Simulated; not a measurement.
# GeW3: what a guessed cell relaxes into, part 2 of 2

Aim: relax a trial structure of GeW3 and see where it ends.

DFT PBE, scalar-relativistic, plane waves, PAW. Earlier steps stand in the parts before.

## (4) Another rough relaxation

The end of the coarse run is made exact in the group found at a tolerance of 0.06 Å and reduced to its primitive cell.

input.yaml

```yaml
crystal:
  lattice:
    - [0.0, 3.1604165667, 3.1604165667]
    - [3.1604165667, 0.0, 3.1604165667]
    - [3.1604165667, 3.1604165667, 0.0]
  atoms:
    - { symbol: Ge, position: [0.0, 0.0, 0.0] }
    - { symbol: W, position: [0.25, 0.25, 0.25] }
    - { symbol: W, position: [0.75, 0.75, 0.75] }
    - { symbol: W, position: [0.5, 0.5, 0.5] }
basis:
  ecutwfc: 420
kpoints:
  mp_grid: { grid: [6, 6, 6] }
hamiltonian:
  xc: pbe
scf:
  occupations: { method: gaussian, width: 0.1 }
  lower_state_search: "off"
output:
  forces: true
  stress: true
  eigenvalues: true
relax:
  adjacent_minimum: "off"
  f_tol: 0.04
  max_steps: 70
  cell: { stress_tol: 0.4 }
```

Run with:

```sh
$ dft run input.yaml --threads 1 --pin off --max-ram 2560MiB --backend cpu --events-out ev --progress --plain --runs-dir out
```

The log of the run, shortened:

```text
[...]
relax step   2: F+E_penalty+E_count = -35447.90726850 eV  Δ(F+E_penalty+E_count) = -1.491e-8 eV  max|allowed force component| = 6.072e-18 eV/Å  Δτ_max = 0.0000 Å  P = -0.216 GPa  Ω = 63.134 Å³  stress off target by 2.16e-1 GPa  SCF on the basis re-selected at this cell (its energy is not [...]
SCF converged after 6 iterations
Free energy (F): -35447.907268 eV
[...]
E sigma→0 (E₀):  -35447.900954 eV
Entropy (-TS):   -0.012630 eV (-3.157 meV/atom)
Fermi energy:    20.424615 eV
[...]
--- Forces (eV/Å), atoms counted from 1 ---
  atom   1  Ge    -0.00000000     0.00000000    -0.00000000
  atom   2  W      0.00000000    -0.00000000     0.00000000
  atom   3  W      0.00000000     0.00000000     0.00000000
  atom   4  W      0.00000000    -0.00000000    -0.00000000
[...]
--- Stress (GPa, compression-positive) ---
       -0.215880       0.000000      -0.000000
        0.000000      -0.215880       0.000000
       -0.000000      -0.000000      -0.215880
  P = ⅓ Tr σ = -0.2159 GPa (-2.159 kbar)
--- Band table (eV; the first three rows and the last of 16) ---
[...]
--- Relaxed structure (1 steps of the walk, 1 accepted, 1 SCFs on fresh bases) ---
  F+E_penalty+E_count = -35447.90726850 eV   max|allowed force component| = 6.072e-18 eV/Å   (the final SCF, on the basis selected at the relaxed cell)
  cell:  # Å, volume = 63.1340 Å³
    - [0.0, 3.1604165667, 3.1604165667]
    - [3.1604165667, 0.0, 3.1604165667]
    - [3.1604165667, 3.1604165667, 0.0]
  atoms:
    - { symbol: Ge, position: [0.0, 0.0, 0.0] }
    - { symbol: W, position: [0.25, 0.25, 0.25] }
    - { symbol: W, position: [0.75, 0.75, 0.75] }
    - { symbol: W, position: [0.5, 0.5, 0.5] }
```

It took 10 s on 1 thread of Intel Xeon at 2.50GHz (Skylake/Cascade Lake), shared host; peak memory 0.38 GiB.

## (5) Full relaxation

The end of the coarse run is made exact in the group found at a tolerance of 0.06 Å and reduced to its primitive cell.

input.yaml, as its differences from that of step 4:

```diff
@@ -13,3 +13,3 @@
 kpoints:
-  mp_grid: { grid: [6, 6, 6] }
+  mp_grid: { grid: [12, 12, 12] }
 hamiltonian:
@@ -18,3 +18,2 @@
   occupations: { method: gaussian, width: 0.1 }
-  lower_state_search: "off"
 output:
@@ -25,4 +24,4 @@
   adjacent_minimum: "off"
-  f_tol: 0.04
-  max_steps: 70
-  cell: { stress_tol: 0.4 }
+  f_tol: 0.01
+  max_steps: 80
+  cell: { stress_tol: 0.05 }
```

Run with:

```sh
$ dft run input.yaml --threads 1 --pin off --max-ram 2560MiB --backend cpu --events-out ev --progress --plain --runs-dir out
```

The log of the run:

```text
Warning: RAYON_NUM_THREADS=1 ignored (pool sized by the plan → 1); use --threads N
[... 9 set-up lines as earlier in the session ...]
Crystal: 4 atoms, lattice volume = 63.134 Å³
Basis set: ecut = 420 eV, 1243 PW (Γ), exchange–correlation on 60×60×60 points (8 copies of the dense FFT grid, shifted against one another)
Bands: 34, of which v1, the nominal top of the filled ones, is band 28 counted from 1 (27 counted from 0)
[... 1 set-up line as earlier in the session ...]
Space group: Fm-3m (ITA 225), of the structure as read, at distance tolerance 4.0e-5 Å
k-points: 72 of 1728
[... 8 set-up lines as earlier in the session ...]
SCF iter   1: F=—  HF=-35447.931233 eV  |F-HF|=—  |Δ(HF+E_count)|=         —  Δρ=5.02e-3  dr2=2.06e-2  ethr=1.77e-3  ⟨swp⟩=5.2  Hψ=9799  notcnv=0
preconditioner: auto → Kerker (q_TF=auto, 2.674 Å⁻¹)  [metal: Δε(μ)=0.044 eV  Ē_g=12.354 eV  σ=0.100 eV  W_gap=0.24  n_scr=14 (ndim 8)  ℏωp=26.4 eV  f_vac=0.000  D(μ)=1.55/eV (n_scr^D=14)]
SCF iter   2: F=—  HF=-35447.929379 eV  |F-HF|=—  |Δ(HF+E_count)|=   1.85e-3  Δρ=2.75e-3  dr2=5.89e-3  ethr=3.67e-5  ⟨swp⟩=1.0  Hψ=3025  notcnv=0
SCF iter   3: F=—  HF=-35447.928702 eV  |F-HF|=—  |Δ(HF+E_count)|=   6.77e-4  Δρ=4.30e-4  dr2=7.31e-5  ethr=1.05e-5  ⟨swp⟩=2.0  Hψ=2722  notcnv=0
SCF iter   4: F=—  HF=-35447.928648 eV  |F-HF|=—  |Δ(HF+E_count)|=   5.41e-5  Δρ=1.67e-4  dr2=9.23e-6  ethr=1.31e-7  ⟨swp⟩=2.0  Hψ=3499  notcnv=0
SCF iter   5: F=—  HF=-35447.928644 eV  |F-HF|=—  |Δ(HF+E_count)|=   4.09e-6  Δρ=4.30e-5  dr2=7.29e-7  ethr=1.65e-8  ⟨swp⟩=2.0  Hψ=4173  notcnv=0
SCF iter   6: F=-35447.928644 eV  HF=-35447.928644 eV  |F-HF|=1.60e-8  |Δ(HF+E_count)|=   3.23e-8  Δρ=6.60e-6  dr2=3.22e-8  ethr=1.79e-10  ⟨swp⟩=8.2  Hψ=9291  notcnv=0
SCF 1 converged in 6 iterations: F = -35447.928644 eV  dr2 = 3.22e-8
relax step   1: F+E_penalty+E_count = -35447.92864399 eV  Δ(F+E_penalty+E_count) = +0.000e0 eV  max|allowed force component| = 4.770e-18 eV/Å  Δτ_max = 0.0000 Å  P = -0.076 GPa  Ω = 63.134 Å³  (6 SCF iters, dr2 threshold 1.00e-7 eV, accepted)
Crystal: 4 atoms, lattice volume = 63.073 Å³
[... 2 set-up lines as earlier in the session ...]
iter 1 solved again at ethr=3.45e-9 eV; its pass at ethr=3.10e-3 eV (dr2=1.93e-6 eV) is discarded
SCF iter   1: F=—  HF=-35447.928659 eV  |F-HF|=—  |Δ(HF+E_count)|=         —  Δρ=4.35e-5  dr2=1.05e-6  ethr=3.45e-9  ⟨swp⟩=3.1  Hψ=11734  notcnv=0
preconditioner: auto → Kerker (q_TF=auto, 2.675 Å⁻¹)  [metal: Δε(μ)=0.033 eV  Ē_g=12.327 eV  σ=0.100 eV  W_gap=0.18  n_scr=14 (ndim 8)  ℏωp=26.4 eV  f_vac=0.000  D(μ)=1.58/eV (n_scr^D=14)]
SCF iter   2: F=—  HF=-35447.928652 eV  |F-HF|=—  |Δ(HF+E_count)|=   6.62e-6  Δρ=2.54e-5  dr2=3.66e-7  ethr=1.88e-9  ⟨swp⟩=1.1  Hψ=2461  notcnv=0
iter 3 did not close the SCF: its close was put off for the readings that it lacked (scf_convergence_deferred on its scf_iter line)
SCF iter   3: F=-35447.928652 eV  HF=-35447.928652 eV  |F-HF|=2.57e-9  |Δ(HF+E_count)|=   8.29e-9  Δρ=2.64e-6  dr2=4.66e-9  ethr=6.54e-10  ⟨swp⟩=2.0  Hψ=3179  notcnv=0
iter 4 did not close the SCF: its close was put off for the readings that it lacked (scf_convergence_deferred on its scf_iter line)
SCF iter   4: F=-35447.928652 eV  HF=-35447.928652 eV  |F-HF|=8.59e-10  |Δ(HF+E_count)|=   1.01e-9  Δρ=8.86e-7  dr2=3.61e-10  ethr=8.33e-12  ⟨swp⟩=2.1  Hψ=3976  notcnv=0
iter 5 did not close the SCF: its close was put off for the readings that it lacked (scf_convergence_deferred on its scf_iter line)
SCF iter   5: F=-35447.928652 eV  HF=-35447.928652 eV  |F-HF|=7.28e-12  |Δ(HF+E_count)|=  3.64e-10  Δρ=2.60e-7  dr2=2.27e-11  ethr=1.00e-12  ⟨swp⟩=2.0  Hψ=3383  notcnv=0
SCF iter   6: F=-35447.928652 eV  HF=-35447.928652 eV  |F-HF|=0.00e0  |Δ(HF+E_count)|=    0.00e0  Δρ=4.98e-8  dr2=1.35e-12  ethr=1.00e-12  ⟨swp⟩=1.1  Hψ=5205  notcnv=0
SCF 2 converged in 6 iterations: F = -35447.928652 eV  dr2 = 1.35e-12
relax step   2: F+E_penalty+E_count = -35447.92865211 eV  Δ(F+E_penalty+E_count) = -8.116e-6 eV  max|allowed force component| = 6.592e-17 eV/Å  Δτ_max = 0.0000 Å  P = +0.165 GPa  Ω = 63.073 Å³  energy of the carried Pulay correction = +2.512e-5 eV  (6 SCF iters, dr2 threshold 1.45e-8 eV, rejected (line search))
Crystal: 4 atoms, lattice volume = 63.115 Å³
iter 1 solved again at ethr=1.46e-9 eV; its pass at ethr=3.10e-3 eV (dr2=8.15e-7 eV) is discarded
SCF iter   1: F=—  HF=-35447.928663 eV  |F-HF|=—  |Δ(HF+E_count)|=         —  Δρ=2.84e-5  dr2=4.01e-7  ethr=1.46e-9  ⟨swp⟩=3.1  Hψ=12100  notcnv=0
preconditioner: auto → Kerker (q_TF=auto, 2.674 Å⁻¹)  [metal: Δε(μ)=0.032 eV  Ē_g=12.324 eV  σ=0.100 eV  W_gap=0.18  n_scr=14 (ndim 8)  ℏωp=26.4 eV  f_vac=0.000  D(μ)=1.58/eV (n_scr^D=14)]
SCF iter   2: F=—  HF=-35447.928657 eV  |F-HF|=—  |Δ(HF+E_count)|=   6.79e-6  Δρ=1.64e-5  dr2=1.34e-7  ethr=7.15e-10  ⟨swp⟩=1.2  Hψ=2472  notcnv=0
SCF iter   3: F=—  HF=-35447.928657 eV  |F-HF|=—  |Δ(HF+E_count)|=   2.98e-9  Δρ=1.88e-6  dr2=2.11e-9  ethr=2.39e-10  ⟨swp⟩=2.0  Hψ=3181  notcnv=0
SCF iter   4: F=—  HF=-35447.928657 eV  |F-HF|=—  |Δ(HF+E_count)|=  1.38e-10  Δρ=8.33e-7  dr2=3.29e-10  ethr=3.77e-12  ⟨swp⟩=2.1  Hψ=3568  notcnv=0
iter 5 did not close the SCF: its close was put off for the readings that it lacked (scf_convergence_deferred on its scf_iter line)
SCF iter   5: F=-35447.928657 eV  HF=-35447.928657 eV  |F-HF|=2.18e-11  |Δ(HF+E_count)|=  3.86e-10  Δρ=2.67e-7  dr2=1.92e-11  ethr=1.00e-12  ⟨swp⟩=2.0  Hψ=3409  notcnv=0
SCF iter   6: F=-35447.928657 eV  HF=-35447.928657 eV  |F-HF|=1.46e-11  |Δ(HF+E_count)|=  2.18e-11  Δρ=3.53e-8  dr2=9.70e-13  ethr=1.00e-12  ⟨swp⟩=3.0  Hψ=7874  notcnv=0
SCF 3 converged in 6 iterations: F = -35447.928657 eV  dr2 = 9.70e-13
relax step   3: F+E_penalty+E_count = -35447.92865651 eV  Δ(F+E_penalty+E_count) = -1.252e-5 eV  max|allowed force component| = 1.850e-17 eV/Å  Δτ_max = 0.0000 Å  P = -0.000 GPa  Ω = 63.115 Å³  energy of the carried Pulay correction = +7.915e-6 eV  (6 SCF iters, accepted)
[... 1 set-up line as earlier in the session ...]
iter 1 solved again at ethr=7.28e-9 eV; its pass at ethr=3.10e-3 eV (dr2=4.08e-6 eV) is discarded
SCF iter   1: F=—  HF=-35447.928662 eV  |F-HF|=—  |Δ(HF+E_count)|=         —  Δρ=3.26e-7  dr2=2.80e-11  ethr=7.28e-9  ⟨swp⟩=4.0  Hψ=17195  notcnv=0
eigensolver tolerance schedule: the retry pair's looser diagonalisation over-reported the residual by 145422.72 of it (diagonalisation noise at 0.52 of the residual, at the tolerance the schedule requests for it); recorded, not acted on — ethr = c·dr2/N_el stays at c = 1.0e-1
iter 2 did not close the SCF: its close was put off for the readings that it lacked (scf_convergence_deferred on its scf_iter line)
SCF iter   2: F=-35447.928655 eV  HF=-35447.928655 eV  |F-HF|=0.00e0  |Δ(HF+E_count)|=   7.19e-6  Δρ=1.31e-7  dr2=3.27e-12  ethr=1.00e-12  ⟨swp⟩=3.0  Hψ=5100  notcnv=0
iter 3 did not close the SCF: its close was put off for the readings that it lacked (scf_convergence_deferred on its scf_iter line)
SCF iter   3: F=-35447.928655 eV  HF=-35447.928655 eV  |F-HF|=1.46e-11  |Δ(HF+E_count)|=  7.28e-12  Δρ=9.07e-8  dr2=1.26e-12  ethr=1.00e-12  ⟨swp⟩=1.0  Hψ=2448  notcnv=0
iter 4 did not close the SCF: its close was put off for the readings that it lacked (scf_convergence_deferred on its scf_iter line)
SCF iter   4: F=-35447.928655 eV  HF=-35447.928655 eV  |F-HF|=0.00e0  |Δ(HF+E_count)|=    0.00e0  Δρ=2.73e-8  dr2=1.15e-13  ethr=1.00e-12  ⟨swp⟩=1.0  Hψ=2448  notcnv=0
iter 5 did not close the SCF: its close was put off for the readings that it lacked (scf_convergence_deferred on its scf_iter line)
SCF iter   5: F=-35447.928655 eV  HF=-35447.928655 eV  |F-HF|=7.28e-12  |Δ(HF+E_count)|=  7.28e-12  Δρ=3.47e-9  dr2=5.88e-15  ethr=1.00e-12  ⟨swp⟩=1.0  Hψ=2448  notcnv=0
SCF iter   6: F=-35447.928655 eV  HF=-35447.928655 eV  |F-HF|=1.46e-11  |Δ(HF+E_count)|=  7.28e-12  Δρ=1.12e-9  dr2=3.31e-16  ethr=1.00e-12  ⟨swp⟩=2.0  Hψ=5582  notcnv=0
SCF 4 converged in 6 iterations: F = -35447.928655 eV  dr2 = 3.31e-16
relax step   4: F+E_penalty+E_count = -35447.92865451 eV  Δ(F+E_penalty+E_count) = +2.001e-6 eV  max|allowed force component| = 2.082e-17 eV/Å  Δτ_max = 0.0000 Å  P = -0.000 GPa  Ω = 63.115 Å³  stress off target by 1.48e-4 GPa  SCF on the basis re-selected at this cell (its energy is not comparable with the rows above)  (6 SCF iters)
basis re-selected at this cell: Δ(F+E_penalty+E_count) = +2.001e-6 eV, ΔP = -0.000 GPa vs the last step (what re-selecting the basis moved, of the pressure what is left beyond the Pulay correction that the steps carried, after the strain that the cell walked since its last selection, with what the two solves' SCF thresholds leave and, on support functions, any second-order correction that the steps lacked; it is no measure of the basis error at this ecutwfc). This SCF's stress stands 1.48e-4 GPa from its target on what of the cell is left free (relax.cell.stress_tol is 5.00e-2 GPa) and its largest allowed force component is 2.08e-17 eV/Å (relax.f_tol is 1.00e-2 eV/Å): within both
SCF converged after 6 iterations
Free energy (F): -35447.928655 eV
Harris-Foulkes:  -35447.928655 eV  (|F-HF|=1.46e-11)
Internal energy: -35447.920737 eV  (E = F + TS)
E sigma→0 (E₀):  -35447.924696 eV
Entropy (-TS):   -0.007918 eV (-1.979 meV/atom)
Fermi energy:    20.524567 eV
--- Per-component energies (eV) ---
  E_band       = -311.580618
  E_kinetic    = 1464.824364
  E_local      = -3772.244288  (includes V_loc(G=0)·N_el)
  E_nonlocal   = 423.856997
  E_hartree    = 1522.963445
  E_xc         = -876.588133
  E_vxc        = -781.531935  (∫ρ·V_xc dr)
  E_paw        = -27710.218971  (= ΣΔE_a)
  E_vpaw       = -692.412782  (= ΣTr[D̂ρ^β])
  E_aug_tail   = 0.000137  (compensation charges beyond the density's cutoff)
  E_ewald      = -6500.514288
  E_smearing   = -0.007918  (= −TS)
  E_closure    = -0.000000  (closes the sum)
  Σ components = -35447.928655   (vs F -35447.928655, Δ=0.00e0)
--- Forces (eV/Å), atoms counted from 1 ---
  atom   1  Ge     0.00000000    -0.00000000    -0.00000000
  atom   2  W     -0.00000000     0.00000000    -0.00000000
  atom   3  W      0.00000000    -0.00000000     0.00000000
  atom   4  W      0.00000000    -0.00000000    -0.00000000
  max |Σ_I F_I| component: 9.25e-18 eV/Å
--- Stress (GPa, compression-positive) ---
       -0.000148       0.000000       0.000000
        0.000000      -0.000148       0.000000
        0.000000       0.000000      -0.000148
  P = ⅓ Tr σ = -0.0001 GPa (-0.001 kbar)
--- Band table (eV; the first three rows and the last of 72) ---
  k-point 0: bands = ["-53.5688", "-53.1521", "-53.1428", "-17.9944", "-17.9944", "-17.9944", "-17.5582", "-17.5582", "-17.5582", "-17.1967", "-17.1967", "-17.1967", "-4.4025", "-4.4025", "-4.4025", "-4.3858", "-4.3858", "8.6165", "15.8272", "15.8272", "15.8272", "15.9286", "15.9286", "18.4258", "18.4258", "18.4258", "19.4729", "22.4137", "22.4137", "22.4137", "23.1745", "23.1745", "24.0828", "24.0828"]
  k-point 1: bands = ["-53.5679", "-53.1526", "-53.1433", "-18.0012", "-18.0011", "-18.0011", "-17.5509", "-17.5509", "-17.5383", "-17.2109", "-17.1973", "-17.1973", "-4.4030", "-4.4026", "-4.4026", "-4.3856", "-4.3856", "8.7100", "15.5835", "15.6143", "15.6143", "16.2527", "16.2527", "18.3493", "18.3977", "18.3977", "19.8617", "21.9585", "22.1950", "22.1950", "23.1267", "23.1267", "24.0799", "24.0799"]
  k-point 2: bands = ["-53.5655", "-53.1537", "-53.1447", "-18.0182", "-18.0182", "-18.0141", "-17.5319", "-17.5319", "-17.4893", "-17.2497", "-17.1989", "-17.1989", "-4.4044", "-4.4029", "-4.4029", "-4.3851", "-4.3851", "8.9785", "15.0833", "15.4740", "15.4740", "16.7048", "16.7048", "18.0453", "18.3313", "18.3313", "20.7672", "21.2408", "21.6947", "21.6947", "23.0262", "23.0262", "23.9045", "23.9045"]
  k-point 71: bands = ["-53.5510", "-53.1567", "-53.1567", "-18.1848", "-18.0233", "-18.0233", "-17.5932", "-17.3364", "-17.3348", "-17.2662", "-17.2662", "-17.2271", "-4.4086", "-4.4086", "-4.4055", "-4.3843", "-4.3827", "10.6747", "14.5195", "14.5195", "15.9241", "16.5418", "17.9811", "17.9811", "18.0458", "19.2450", "19.2450", "19.8115", "21.0827", "21.4967", "21.7935", "22.0990", "22.0990", "23.9954"]
--- Relaxed structure (3 steps of the walk, 2 accepted, 1 SCFs on fresh bases) ---
  F+E_penalty+E_count = -35447.92865451 eV   max|allowed force component| = 2.082e-17 eV/Å   (the final SCF, on the basis selected at the relaxed cell)
  cell:  # Å, volume = 63.1147 Å³
    - [-6.369215041119487e-35, 3.1600944654523695, 3.1600944654523695]
    - [3.1600944654523695, -1.9107645123358462e-35, 3.1600944654523695]
    - [3.1600944654523695, 3.1600944654523695, 6.369215041119488e-36]
  atoms:
    - { symbol: Ge, position: [-7.82319798371137e-36, 9.196906916508865e-36, 3.181351192742215e-36] }
    - { symbol: W, position: [0.25, 0.25, 0.25] }
    - { symbol: W, position: [0.7500000000000001, 0.7500000000000001, 0.7500000000000001] }
    - { symbol: W, position: [0.5, 0.5, 0.5] }
```

Wall time 68 s (1 thread of Intel Xeon at 2.50GHz (Skylake/Cascade Lake), shared host); peak memory 0.46 GiB.

Relaxation path:

```csv
step,E - E(step 1) (eV/cell),largest force component (eV/Å),pressure (GPa),volume (Å³)
1,0.0000,0.0000,-0.08,63.13
2,0.0000,0.0000,0.17,63.07
3,0.0000,0.0000,0.00,63.11
4,0.0000,0.0000,0.00,63.11
```

Step 1 is the start. Step 4 repeats the geometry before it on a plane-wave basis chosen anew for that cell, so its energy need not be comparable with the rows above. Step 2 was tried and not accepted.

Lengths and angles in the start's conventional setting:

|  | before | after | change |
| --- | --- | --- | --- |
| a (Å) | 6.321 | 6.320 | 0.0 % |
| b (Å) | 6.321 | 6.320 | 0.0 % |
| c (Å) | 6.321 | 6.320 | 0.0 % |
| volume (Å³/atom) | 15.78 | 15.78 | 0.0 % |
| shortest distance (Å) | 2.737 | 2.737 | 0.0 % |
| space group (0.01 Å) | Fm-3m | Fm-3m | same |

Forces and stress were held to the start's 48 operations: a distortion of lower symmetry was not tested.

## (6) The same system, input altered

input.yaml

```yaml
crystal:
  lattice:
    - [0.0, 3.1600944655, 3.1600944655]
    - [3.1600944655, 0.0, 3.1600944655]
    - [3.1600944655, 3.1600944655, 0.0]
  atoms:
    - { symbol: ge, position: [0.0, 0.0, 0.0] }
    - { symbol: W, position: [0.25, 0.25, 0.25] }
    - { symbol: W, position: [0.75, 0.75, 0.75] }
    - { symbol: W, position: [0.5, 0.5, 0.5] }
basis:
  ecutwfc: 420
kpoints:
  mp_grid: { grid: [12, 12, 12] }
hamiltonian:
  xc: pbe
scf:
  occupations: { method: gaussian, width: 0.1 }
  max_iter: 50
output:
  forces: true
  eigenvalues: true
  stress: true
```

Run with:

```sh
$ dft run input.yaml --threads 1 --pin off --max-ram 2560MiB --backend cpu --events-out ev --progress --plain --runs-dir out
```

The log of the run:

```text
Error: YAML parse error: error: line 7 column 17: `ge` is not an element symbol (H … Og, case-exact)
 --> <input>:7:17
  |
5 |     - [3.1600944655, 3.1600944655, 0.0]
6 |   atoms:
7 |     - { symbol: ge, position: [0.0, 0.0, 0.0] }
  |                 ^ `ge` is not an element symbol (H … Og, case-exact)
8 |     - { symbol: W, position: [0.25, 0.25, 0.25] }
9 |     - { symbol: W, position: [0.75, 0.75, 0.75] }
  |
```

Wall time 0.07 s (1 thread of Intel Xeon at 2.50GHz (Skylake/Cascade Lake), shared host); peak memory 0.025 GiB.

## (7) Reading the log

The run ended at the input check. It says: «line 7 column 17: `ge` is not an element symbol (H … Og, case-exact)»

The element symbol can't be resolved, so no basis or potential can be found for that atom.

What to do: mend the symbol.

## (8) What came out

This closing draws on all 2 parts. Changes of volume or cell count from the first structure of part 1.

| quantity | value |
| --- | --- |
| symmetry at the end (tolerance 0.05 Å) | space group Fm-3m (No. 225) |
| conventional cell | a = 6.320 Å, b = 6.320 Å, c = 6.320 Å, α = 90.00°, β = 90.00°, γ = 90.00° |
| volume | 15.78 Å³/atom |
| energy over the elements | +0.38 eV/atom |
| gap on the mesh | none (metal) |

The space group Fm-3m (No. 225) is kept, and the volume per atom shrinks by 18.0 % from the first guess. With a positive formation energy it can't be a ground state. No finished test with a distortion of lower symmetry is shown, so the end may be a saddle point. Spin-orbit coupling is left out for W.
